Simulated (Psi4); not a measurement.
**triplet AlCl3 at 6 levels**

Wanted: a comparison of 6 runs (U-r2SCAN/6-311+G**, U-revPBE/6-311+G**, UB2PLYP/6-311+G**, UBHLYP/6-311+G**, UM06-L/6-311+G**, UPBE0/6-311+G**) of triplet AlCl3. 

Program for the calculation: Psi4 1.11.

**1. The structure to begin with**

The species is AlCl3 (4 atoms), meant as a triplet with charge 0. As SMILES of the parent species, `Cl[Al](Cl)Cl`. Geometry: relaxed at PBE0-D4/def2-TZVP. That shape belongs to the parent species and isn't relaxed for this state.

Bond lengths: Cl1–Al2 2.069 Å, Al2–Cl3 2.069 Å, Al2–Cl4 2.069 Å. Angles: Cl1–Al2–Cl3 120.0°, Cl1–Al2–Cl4 120.0°, Cl3–Al2–Cl4 120.0°.

**2. A single-point energy at U-r2SCAN/6-311+G(d,p) (run 1)**

The input, alcl3.in:

```
memory 2.2 GB

molecule system {
  0 3
  Cl    -1.135050    -0.108440     1.726210
  Al     0.000010     0.000000    -0.000020
  Cl     1.741960    -1.104030    -0.163630
  Cl    -0.606920     1.212480    -1.562570
  units angstrom
  symmetry c1
}

set {
  basis 6-311+G**
  reference uks
  puream true
  e_convergence 1e-09
  d_convergence 1e-08
  scf_type pk
  dft_radial_points 99
  dft_spherical_points 590
  maxiter 100
}

result, w = energy('r2scan', return_wfn=True)
oeprop(w, 'QUADRUPOLE', 'MAYER_INDICES', 'WIBERG_LOWDIN_INDICES')
print_variables()
```

Launch:

```console
$ psi4 -i alcl3.in -o alcl3.out -n 1
```

alcl3.out:

```text
[...]
  Running in c1 symmetry.
[...]
  Nuclear repulsion =  297.623989262121370
[...]
  Multiplicity = 3
[...]
  Nalpha       = 33
  Nbeta        = 31
[...]
    Number of basis functions: 120
[...]
   @UKS iter   1: -1622.84713399750217    8.92479e-02   4.01459e-03 ADIIS/DIIS
[...]
   @UKS iter  14: -1622.93935517601699    6.82121e-13   2.49456e-09 DIIS
[...]
   @S^2 Observed:                2.006576991E+00
[...]
    Orbital Energies [Eh]
    ---------------------
    Alpha Occupied:
       1A   -101.256386     2A   -101.256384     3A   -101.256380
       4A    -55.807841     5A     -9.416470     6A     -9.416467
       7A     -9.416459     8A     -7.161509     9A     -7.161508
      10A     -7.161505    11A     -7.157434    12A     -7.157432
      13A     -7.157427    14A     -7.153812    15A     -7.153809
      16A     -7.153805    17A     -4.119864    18A     -2.658400
      19A     -2.658400    20A     -2.657802    21A     -0.843315
      22A     -0.829163    23A     -0.829161    24A     -0.462891
      25A     -0.408030    26A     -0.408029    27A     -0.373853
      28A     -0.373850    29A     -0.370076    30A     -0.356658
      31A     -0.348058    32A     -0.348054    33A     -0.107077
[...]
  @UKS Final Energy: -1622.93935517601699
   => Energetics <=
    Nuclear Repulsion Energy =            297.6239892621213698
    One-Electron Energy =               -2835.5972664461451132
    Two-Electron Energy =                1018.3632676047610630
    DFT Exchange-Correlation Energy =    -103.3293455967542940
    Empirical Dispersion Energy =           0.0000000000000000
    VV10 Nonlocal Energy =                  0.0000000000000000
    Total Energy =                      -1622.9393551760169885
[...]
 Multipole Moments:
 ------------------------------------------------------------------------------------
     Multipole            Electronic (a.u.)      Nuclear  (a.u.)        Total (a.u.)
 ------------------------------------------------------------------------------------
 L = 1.  Multiply by 2.5417464519 to convert [e a0] to [Debye]
 Dipole X            :         -0.0000136           -0.0000023           -0.0000159
 Dipole Y            :          0.0000598            0.0000006            0.0000604
 Dipole Z            :          0.0000222            0.0000041            0.0000263
 Magnitude           :                                                    0.0000677
 L = 2.  Multiply by 1.3450342976 to convert [e a0^2] to [Debye ang]
 Quadrupole XX       :       -323.4939621          284.7886902          -38.7052719
 Quadrupole XY       :        153.1894094         -153.9539037           -0.7644943
[...]
```

Run time: 72 s. Hardware: 1 thread of AMD EPYC 7R43 (Zen 3), shared host; peak memory 0.77 GiB.

**3. A single-point energy at U-revPBE/6-311+G(d,p) (run 2)**

The input, alcl3.json:

```json
{
  "schema_name": "qcschema_input",
  "schema_version": 1,
  "molecule": {
    "schema_name": "qcschema_molecule",
    "schema_version": 2,
    "symbols": ["Cl", "Al", "Cl", "Cl"],
    "geometry": [-2.14493364, -0.2049219, 3.26206413, 1.89e-05, 0.0, -3.779e-05, 3.29182732, -2.08631433, -0.30921589, -1.14691258, 2.29125513, -2.95282935],
    "molecular_charge": 0,
    "molecular_multiplicity": 3,
    "fix_symmetry": "c1",
    "fix_com": true,
    "fix_orientation": true
  },
  "driver": "energy",
  "model": {
    "method": "revpbe",
    "basis": "6-311+G**"
  },
  "keywords": {
    "reference": "uks",
    "puream": true,
    "e_convergence": 1e-09,
    "d_convergence": 1e-08,
    "scf_type": "pk",
    "dft_radial_points": 99,
    "dft_spherical_points": 590,
    "maxiter": 100
  }
}
```

Launch:

```console
$ psi4 --qcschema alcl3.json -n 1 --memory 2200MB
```

stdout:

```text
[...]
  Running in c1 symmetry.
[...]
  Nuclear repulsion =  297.623989508481714
[...]
  Multiplicity = 3
[...]
  Nalpha       = 33
  Nbeta        = 31
[...]
    Number of basis functions: 120
[...]
   @UKS iter   1: -1622.64131961476915    1.32668e-01   4.38865e-03 DIIS/ADIIS
[...]
   @UKS iter  14: -1622.75812283498885   -2.04636e-12   2.59256e-09 DIIS
[...]
   @S^2 Observed:                2.004051391E+00
[...]
    Orbital Energies [Eh]
    ---------------------
    Alpha Occupied:
       1A   -100.746731     2A   -100.746729     3A   -100.746729
       4A    -55.436251     5A     -9.229809     6A     -9.229808
       7A     -9.229798     8A     -7.047563     9A     -7.047561
      10A     -7.047561    11A     -7.043786    12A     -7.043783
      13A     -7.043782    14A     -7.039907    15A     -7.039906
      16A     -7.039906    17A     -3.988237    18A     -2.585963
      19A     -2.585568    20A     -2.585568    21A     -0.804402
      22A     -0.790441    23A     -0.790441    24A     -0.444832
      25A     -0.390170    26A     -0.390170    27A     -0.355591
      28A     -0.355589    29A     -0.352777    30A     -0.338436
      31A     -0.332139    32A     -0.332139    33A     -0.104628
[...]
  @UKS Final Energy: -1622.75812283498885
   => Energetics <=
    Nuclear Repulsion Energy =            297.6239895084817135
    One-Electron Energy =               -2835.4877059208488390
    Two-Electron Energy =                1018.2105309387610532
    DFT Exchange-Correlation Energy =    -103.1049373613830937
    Empirical Dispersion Energy =           0.0000000000000000
    VV10 Nonlocal Energy =                  0.0000000000000000
    Total Energy =                      -1622.7581228349888534
[...]
 Multipole Moments:
 ------------------------------------------------------------------------------------
     Multipole            Electronic (a.u.)      Nuclear  (a.u.)        Total (a.u.)
 ------------------------------------------------------------------------------------
 L = 1.  Multiply by 2.5417464519 to convert [e a0] to [Debye]
 Dipole X            :          0.0000748           -0.0000756           -0.0000008
 Dipole Y            :         -0.0002985            0.0003213            0.0000228
 Dipole Z            :          0.0002024           -0.0001701            0.0000323
 Magnitude           :                                                    0.0000396
[...]
```

The result, in JSON:

```text
{
 "driver": "energy",
 "model": {
  "method": "revpbe",
  "basis": "6-311+G**"
 },
 "success": true,
 "return_result": -1622.7581228349889,
 "properties": {
  "calcinfo_nbasis": 120,
  "calcinfo_nmo": 120,
  "calcinfo_nalpha": 33,
  "calcinfo_nbeta": 31,
  "calcinfo_natom": 4,
  "nuclear_repulsion_energy": 297.6239895084817,
  "return_energy": -1622.7581228349889,
  "scf_one_electron_energy": -2835.487705920849,
  "scf_two_electron_energy": 1018.210530938761,
  "scf_xc_energy": -103.1049373613831,
  "scf_dipole_moment": [-8.034385770017138e-07, 2.283431971333849e-05, 3.230487657179815e-05],
  "scf_total_energy": -1622.7581228349889,
  "scf_iterations": 14
 }
}
```

Run time: 44 s. Hardware: 1 thread of AMD EPYC 7R43 (Zen 3), shared host; peak memory 0.71 GiB.

Run 3 isn't shown in full; the table further down has it.

**4. Energy and forces at UBHLYP/6-311+G(d,p) (run 4)**

The input, alcl3.xyz:

```xyz
4
AlCl3
Cl    -1.135050    -0.108440     1.726210
Al     0.000010     0.000000    -0.000020
Cl     1.741960    -1.104030    -0.163630
Cl    -0.606920     1.212480    -1.562570
```

The input, calc.py:

```python
import psi4

psi4.set_memory('2200 MB')
psi4.set_num_threads(1)
psi4.core.set_output_file('run.log', False)

with open('alcl3.xyz') as f:
    atoms = ''.join(f.readlines()[2:])
mol = psi4.geometry('0 3\n' + atoms + 'symmetry c1')

options = {'basis': '6-311+G**', 'reference': 'uks', 'puream': True, 'e_convergence': 1e-09, 'd_convergence': 1e-08, 'scf_type': 'pk', 'dft_radial_points': 99, 'dft_spherical_points': 590, 'maxiter': 100}
psi4.set_options(options)

energy_value, wavefunction = psi4.gradient("bhhlyp", molecule=mol, return_wfn=True)
psi4.oeprop(wavefunction, "MULLIKEN_CHARGES", "LOWDIN_CHARGES", "DIPOLE")
print('gradient / Eh bohr^-1')
print(energy_value.np.round(6))
print(f'energy = {wavefunction.energy():.10f} Eh')
for k, v in sorted(psi4.core.scalar_variables().items()):
    print(f'{k:45s} {v:18.10f}')
```

Launch:

```console
$ python calc.py
```

run.log:

```text
[...]
  Running in c1 symmetry.
[...]
  Nuclear repulsion =  297.623989262121370
[...]
  Multiplicity = 3
[...]
  Nalpha       = 33
  Nbeta        = 31
[...]
    Number of basis functions: 120
[...]
   @UKS iter   1: -1622.98861971571364   -5.69459e-02   2.97189e-03 DIIS/ADIIS
[...]
   @UKS iter  11: -1623.03395635667039   -3.70619e-11   4.05564e-09 DIIS
[...]
   @S^2 Observed:                2.012855396E+00
[...]
    Orbital Energies [Eh]
    ---------------------
    Alpha Occupied:
       1A   -102.857691     2A   -102.857686     3A   -102.857686
       4A    -57.032631     5A     -9.935359     6A     -9.935356
       7A     -9.935348     8A     -7.588921     9A     -7.588917
      10A     -7.588916    11A     -7.583648    12A     -7.583642
      13A     -7.583642    14A     -7.579844    15A     -7.579840
      16A     -7.579839    17A     -4.491444    18A     -2.953880
      19A     -2.953879    20A     -2.951981    21A     -0.999569
      22A     -0.984524    23A     -0.984521    24A     -0.562370
      25A     -0.501528    26A     -0.501527    27A     -0.465405
      28A     -0.465402    29A     -0.458439    30A     -0.446380
      31A     -0.435992    32A     -0.435990    33A     -0.147981
[...]
  @UKS Final Energy: -1623.03395635667039
   => Energetics <=
    Nuclear Repulsion Energy =            297.6239892621213698
    One-Electron Energy =               -2835.6333154709946029
    Two-Electron Energy =                 968.0316851159625458
    DFT Exchange-Correlation Energy =     -53.0563152637598563
    Empirical Dispersion Energy =           0.0000000000000000
    VV10 Nonlocal Energy =                  0.0000000000000000
    Total Energy =                      -1623.0339563566703873
[...]
  -Total Gradient:
     Atom            X                  Y                   Z
    ------   -----------------  -----------------  -----------------
       1        0.025560307169     0.002440999595    -0.038874550159
       2       -0.000001589846     0.000003506149     0.000006886305
       3       -0.039224394877     0.024858799140     0.003682884764
       4        0.013665863994    -0.027302772261     0.035183489173
[...]
 Multipole Moments:
 ------------------------------------------------------------------------------------
     Multipole            Electronic (a.u.)      Nuclear  (a.u.)        Total (a.u.)
 ------------------------------------------------------------------------------------
 L = 1.  Multiply by 2.5417464519 to convert [e a0] to [Debye]
 Dipole X            :          0.0000030           -0.0000023            0.0000007
 Dipole Y            :          0.0000500            0.0000006            0.0000506
 Dipole Z            :          0.0000708            0.0000041            0.0000749
 Magnitude           :                                                    0.0000904
[...]
  Mulliken Charges: (a.u.)
   Center  Symbol    Alpha    Beta     Spin     Total
       1    CL     8.28392  8.25997  0.02395  0.45612
       2    AL     8.14829  6.22010  1.92819 -1.36840
       3    CL     8.28390  8.25996  0.02393  0.45614
       4    CL     8.28390  8.25997  0.02393  0.45614
   Total alpha = 33.00000, Total beta = 31.00000, Total charge =  0.00000
  Lowdin Charges: (a.u.)
   Center  Symbol    Alpha    Beta     Spin     Total
       1    CL     8.73041  8.24093  0.48949  0.02866
       2    AL     6.80874  6.27720  0.53154 -0.08594
[...]
```

The script printed:

```text
gradient / Eh bohr^-1
[[ 2.5560e-02  2.4410e-03 -3.8875e-02]
 [-2.0000e-06  4.0000e-06  7.0000e-06]
 [-3.9224e-02  2.4859e-02  3.6830e-03]
 [ 1.3666e-02 -2.7303e-02  3.5183e-02]]
energy = -1623.0339563567 Eh
CURRENT ENERGY                                  -1623.0339563567
CURRENT REFERENCE ENERGY                        -1623.0339563567
DD SOLVATION ENERGY                                 0.0000000000
DFT FUNCTIONAL TOTAL ENERGY                     -1623.0339563567
DFT TOTAL ENERGY                                -1623.0339563567
DFT VV10 ENERGY                                     0.0000000000
DFT XC ENERGY                                     -53.0563152638
GRID ELECTRONS ALPHA                               33.0000006508
GRID ELECTRONS BETA                                31.0000006158
GRID ELECTRONS TOTAL                               64.0000012666
NUCLEAR REPULSION ENERGY                          297.6239892621
ONE-ELECTRON ENERGY                             -2835.6333154710
PCM POLARIZATION ENERGY                             0.0000000000
PE ENERGY                                           0.0000000000
SCF ITERATION ENERGY                            -1623.0339563567
SCF ITERATIONS                                     11.0000000000
SCF TOTAL ENERGY                                -1623.0339563567
TWO-ELECTRON ENERGY                               968.0316851160
XC GRID RADIAL POINTS                              99.0000000000
XC GRID SPHERICAL POINTS                          590.0000000000
XC GRID TOTAL POINTS                           225634.0000000000
```

Wall time 35 s (1 thread of AMD EPYC 7R43 (Zen 3), shared host); peak memory 0.73 GiB.

Run 5 isn't shown in full; the table further down has it.

**5. Energy and gradient at UPBE0/6-311+G(d,p) (run 6)**

The input, alcl3.in:

```
memory 2.2 GB

molecule m {
  0 3
  Cl    -2.14493364    -0.20492190     3.26206413
  Al     0.00001890     0.00000000    -0.00003779
  Cl     3.29182732    -2.08631433    -0.30921589
  Cl    -1.14691258     2.29125513    -2.95282935
  units bohr
  symmetry c1
  no_reorient
  no_com
}

set basis 6-311+G**
set reference uks
set puream true
set e_convergence 1e-09
set d_convergence 1e-08
set scf_type pk
set dft_radial_points 99
set dft_spherical_points 590
set maxiter 100

e_tot, wfn = gradient("pbe0", return_wfn=True)
oeprop(wfn, "LOWDIN_CHARGES", "DIPOLE", "MULLIKEN_CHARGES", title="PBE0")
```

Launch:

```console
$ psi4 -n 1 alcl3.in alcl3.out
```

alcl3.out:

```text
[...]
  Running in c1 symmetry.
[...]
  Nuclear repulsion =  297.623989508481714
[...]
  Multiplicity = 3
[...]
  Nalpha       = 33
  Nbeta        = 31
[...]
    Number of basis functions: 120
[...]
   @UKS iter   1: -1622.41242245664830    2.72211e-02   3.52445e-03 ADIIS/DIIS
[...]
   @UKS iter  12: -1622.48066875511540   -5.45697e-12   1.07360e-09 DIIS
[...]
   @S^2 Observed:                2.006704897E+00
[...]
    Orbital Energies [Eh]
    ---------------------
    Alpha Occupied:
       1A   -101.772836     2A   -101.772834     3A   -101.772833
       4A    -56.207343     5A     -9.584022     6A     -9.584021
       7A     -9.584012     8A     -7.319311     9A     -7.319309
      10A     -7.319308    11A     -7.314746    12A     -7.314742
      13A     -7.314742    14A     -7.310827    15A     -7.310826
      16A     -7.310825    17A     -4.238556    18A     -2.767949
      19A     -2.767949    20A     -2.767368    21A     -0.905493
      22A     -0.890790    23A     -0.890789    24A     -0.508224
      25A     -0.450008    26A     -0.450007    27A     -0.414312
      28A     -0.414310    29A     -0.409629    30A     -0.396135
      31A     -0.387586    32A     -0.387585    33A     -0.130146
[...]
  @UKS Final Energy: -1622.48066875511540
   => Energetics <=
    Nuclear Repulsion Energy =            297.6239895084817135
    One-Electron Energy =               -2835.5724098379710085
    Two-Electron Energy =                 993.1359540141455682
    DFT Exchange-Correlation Energy =     -77.6682024397716759
    Empirical Dispersion Energy =           0.0000000000000000
    VV10 Nonlocal Energy =                  0.0000000000000000
    Total Energy =                      -1622.4806687551151754
[...]
  -Total Gradient:
     Atom            X                  Y                   Z
    ------   -----------------  -----------------  -----------------
       1        0.026229880289     0.002504472758    -0.039890742165
       2       -0.000001340622     0.000002435775     0.000005222469
       3       -0.040248757651     0.025507262746     0.003781734731
       4        0.014022917939    -0.028014782401     0.036101379227
[...]
 Multipole Moments:
 ------------------------------------------------------------------------------------
     Multipole            Electronic (a.u.)      Nuclear  (a.u.)        Total (a.u.)
 ------------------------------------------------------------------------------------
 L = 1.  Multiply by 2.5417464519 to convert [e a0] to [Debye]
 Dipole X            :          0.0000800           -0.0000756            0.0000044
 Dipole Y            :         -0.0002868            0.0003213            0.0000345
 Dipole Z            :          0.0002160           -0.0001701            0.0000458
 Magnitude           :                                                    0.0000575
[...]
  Mulliken Charges: (a.u.)
   Center  Symbol    Alpha    Beta     Spin     Total
       1    CL     8.24340  8.25329 -0.00988  0.50331
       2    AL     8.26984  6.24016  2.02968 -1.51000
       3    CL     8.24338  8.25327 -0.00990  0.50335
       4    CL     8.24338  8.25328 -0.00989  0.50334
   Total alpha = 33.00000, Total beta = 31.00000, Total charge =  0.00000
  Lowdin Charges: (a.u.)
   Center  Symbol    Alpha    Beta     Spin     Total
       1    CL     8.71690  8.24039  0.47651  0.04270
       2    AL     6.84926  6.27882  0.57044 -0.12808
[...]
```

It took 38 s on 1 thread of AMD EPYC 7R43 (Zen 3), shared host; peak memory 0.73 GiB.

**6. All runs side by side**

```csv
run,level,frozen core orbitals,fitting correlation,energy (Eh),dipole moment (D),HOMO energy (eV),⟨S²⟩,wall time
1,U-r2SCAN/6-311+G**,0,–,-1622.939355,0.00,-2.91,2.007,72 s
2,U-revPBE/6-311+G**,0,–,-1622.758123,0.00,-2.85,2.004,44 s
3,UB2PLYP/6-311+G** (density fitting for correlation),20,density fitting,-1622.483625,–,-3.96,2.014,34 s
4,UBHLYP/6-311+G**,0,–,-1623.033956,0.00,-4.03,2.013,35 s
5,UM06-L/6-311+G**,0,–,-1623.025331,0.00,-2.56,2.006,78 s
6,UPBE0/6-311+G**,0,–,-1622.480669,0.00,-3.54,2.007,38 s
```

**7. What came out**

```
                                 quantity           value
                      run 6: total energy  -1622.48067 Eh
                     run 6: dipole moment          0.00 D
run 6: HOMO energy (highest over α and β)        -3.54 eV
                              run 6: ⟨S²⟩           2.007
          run 6: largest force on an atom      2.458 eV/Å
```

**Reading.** Totals of different functionals can't be ranked against each other. All runs together took 5 min, the longest 78 s.
